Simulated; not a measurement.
Debugging a rigid scan of one bond length of CH6AsBS, SMILES BSC[AsH2] (the Python package of the program (0.2.0)).

Input file `ch6asbs.xyz`:
```text
10

B    -1.39460    1.64140    0.44720
S     0.40340    1.36090    0.26170
C     0.15530   -0.34370   -0.33670
As    2.02950   -1.13320   -0.66250
H    -2.05330    2.10810   -0.49650
H    -1.99170    1.46100    1.45180
H    -0.36570   -0.35150   -1.26550
H    -0.30190   -0.93140    0.43890
H     1.35460   -2.56470   -0.72900
H     2.24760   -1.29800    0.89360
```

Script `scan_ch6asbs.py`:
```python
# -*- coding: utf-8 -*-
"""Potential curve of CH6AsBS along one bond."""

import warnings

import dft as az
import numpy as np

SETTINGS = {
    "basis": "def2-SVP",
    "functional": "r2scan0",
}

warnings.simplefilter("ignore", az.DeckWarning)

mol = az.Crystal.molecule_from_extxyz("ch6asbs.xyz")

symbols = [site.symbol for site in mol.cartesian_sites]
start = np.array([site.position_ang for site in mol.cartesian_sites])
axis = (start[3] - start[2]) / np.linalg.norm(start[3] - start[2])
moving = [3, 8, 9]
lengths, energies = [1.75, 1.89, 2.06, 2.27, 2.57, 3.09, 3.71, 4.53], []
for length in lengths:
    xyz = start.copy()
    xyz[moving] += (length - np.linalg.norm(start[3] - start[2])) * axis
    point = az.Crystal.molecule()
    for symbol, place in zip(symbols, xyz):
        point = point.atom(symbol, place.tolist())
    job = (
        point.calculation()
        .basis(gaussian=SETTINGS["basis"])
        .functional(SETTINGS["functional"])
        .hubbard("B", "p", u_eff=4.0)
        .spin("collinear")
    )
    data = job.run(threads=1, pin="off").report
    energies.append(data["free_energy_ev"])
    print(f"r = {length:6.3f} A  E = {energies[-1]:.5f} eV  <S^2> = {abs(data['mean_field']['state']['spin_squared']):.3f}")

print("energy above the lowest point (eV):", [round(e - min(energies), 3) for e in energies])
```

`python scan_ch6asbs.py` gives:
```text
Traceback (most recent call last):
  File "scan_ch6asbs.py", line 36, in <module>
    data = job.run(threads=1, pin="off").report
           ~~~~~~~^^^^^^^^^^^^^^^^^^^^^^
  ...
dft.RefusalError: invalid value for `basis.gaussian`: such a run doesn't read hamiltonian.hubbard; remove what it names
```
(Library frames cut from the traceback.)

Why does it end like this?

The fault: a Hubbard U isn't read in a Gaussian basis. Mended:

```diff
--- before
+++ after
@@ -32,3 +32,2 @@
         .functional(SETTINGS["functional"])
-        .hubbard("B", "p", u_eff=4.0)
         .spin("collinear")
```

The mended script runs so:

Output of `python scan_ch6asbs.py`:
```text
r =  1.750 A  E = -73470.95944 eV  <S^2> = 0.000
r =  1.890 A  E = -73471.56781 eV  <S^2> = 0.000
r =  2.060 A  E = -73471.65481 eV  <S^2> = 0.000
r =  2.270 A  E = -73471.29164 eV  <S^2> = 0.000
r =  2.570 A  E = -73470.47522 eV  <S^2> = 0.000
r =  3.090 A  E = -73469.42983 eV  <S^2> = 0.657
r =  3.710 A  E = -73469.08756 eV  <S^2> = 0.947
r =  4.530 A  E = -73468.98755 eV  <S^2> = 1.010
energy above the lowest point (eV): [0.695, 0.087, 0.0, 0.363, 1.18, 2.225, 2.567, 2.667]
```

Total energies depend on the basis set; only differences at equal settings carry meaning. The rest of the molecule is held rigid at a force-field or estimated start geometry, and the basis set is modest; single-reference methods fail as a bond breaks. The expectation value of S² is noticeably off S(S+1) in at least one run, so that state is spin-contaminated. Finished in 2.8 min on 1 thread of Arm Neoverse V1, on a shared host, peak memory 0.49 GiB.
